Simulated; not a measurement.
# Hf2SiMo3: the cost of one run

Method: DFT PBE, scalar-relativistic, plane waves, PAW.

1 further run of the same task is left out (it didn't finish).

## (1) The system as given

Symmetry: P-3m1, No. 164, trigonal system. Conventional cell: a = 3.911 Å, b = 3.911 Å, c = 9.213 Å, α = 90.00°, β = 90.00°, γ = 120.00°. Hf (site symmetry 3m) is surrounded by 1 Si at 1.81 Å. Around Si (site symmetry -3m) lie 2 Hf at 1.81 Å. Around Mo (site symmetry 3m) lie 6 Mo at 2.33 to 2.53 Å. Around Mo (site symmetry -3m) lie 6 Mo at 2.33 Å.

Coordinates:

```xyz
6
Lattice="3.9114 0.0000 0.0000 -1.9557 3.3874 0.0000 0.0000 0.0000 9.2132" Properties=species:S:1:pos:R:3 pbc="T T T"
Hf    0.0000    0.0000    1.8051
Hf    0.0000    0.0000    7.4081
Si    0.0000    0.0000    0.0000
Mo    0.0000    2.2583    4.0411
Mo    1.9557    1.1291    5.1721
Mo    0.0000    0.0000    4.6066
```

Recipe of the guess: random cell by space group and Wyckoff sites (P-3m1, No. 164). Lengths come from tabulated atomic sizes and are only a guess.

## (2) The guess as it stands, on a coarse mesh

Contents of input.yaml:

```yaml
crystal:
  lattice:
    - [3.91143975, 0.0, 0.0]
    - [-1.95571988, 3.38740619, 0.0]
    - [0.0, 0.0, 9.21323319]
  atoms:
    - { symbol: Hf, position: [0.0, 0.0, 0.19592631] }
    - { symbol: Hf, position: [0.0, 0.0, 0.80407369] }
    - { symbol: Si, position: [0.0, 0.0, 0.0] }
    - { symbol: Mo, position: [0.33333333, 0.66666667, 0.43861971] }
    - { symbol: Mo, position: [0.66666667, 0.33333333, 0.56138029] }
    - { symbol: Mo, position: [0.0, 0.0, 0.5] }
basis:
  ecutwfc: 420
kpoints:
  mp_grid: { grid: [6, 6, 2] }
hamiltonian:
  xc: pbe
scf:
  occupations: { method: gaussian, width: 0.1 }
  lower_state_search: "off"
output:
  forces: true
  stress: true
  eigenvalues: true
```

Started as:

```
$ dft run input.yaml --threads 1 --pin off --max-ram 2560MiB --backend cpu --events-out ev --progress --plain --runs-dir out
```

**Question.** How long does this run take on 1 thread of Arm Neoverse V2, shared host, and how much memory does it need?

About 6 s, with a peak of 0.42 GiB.
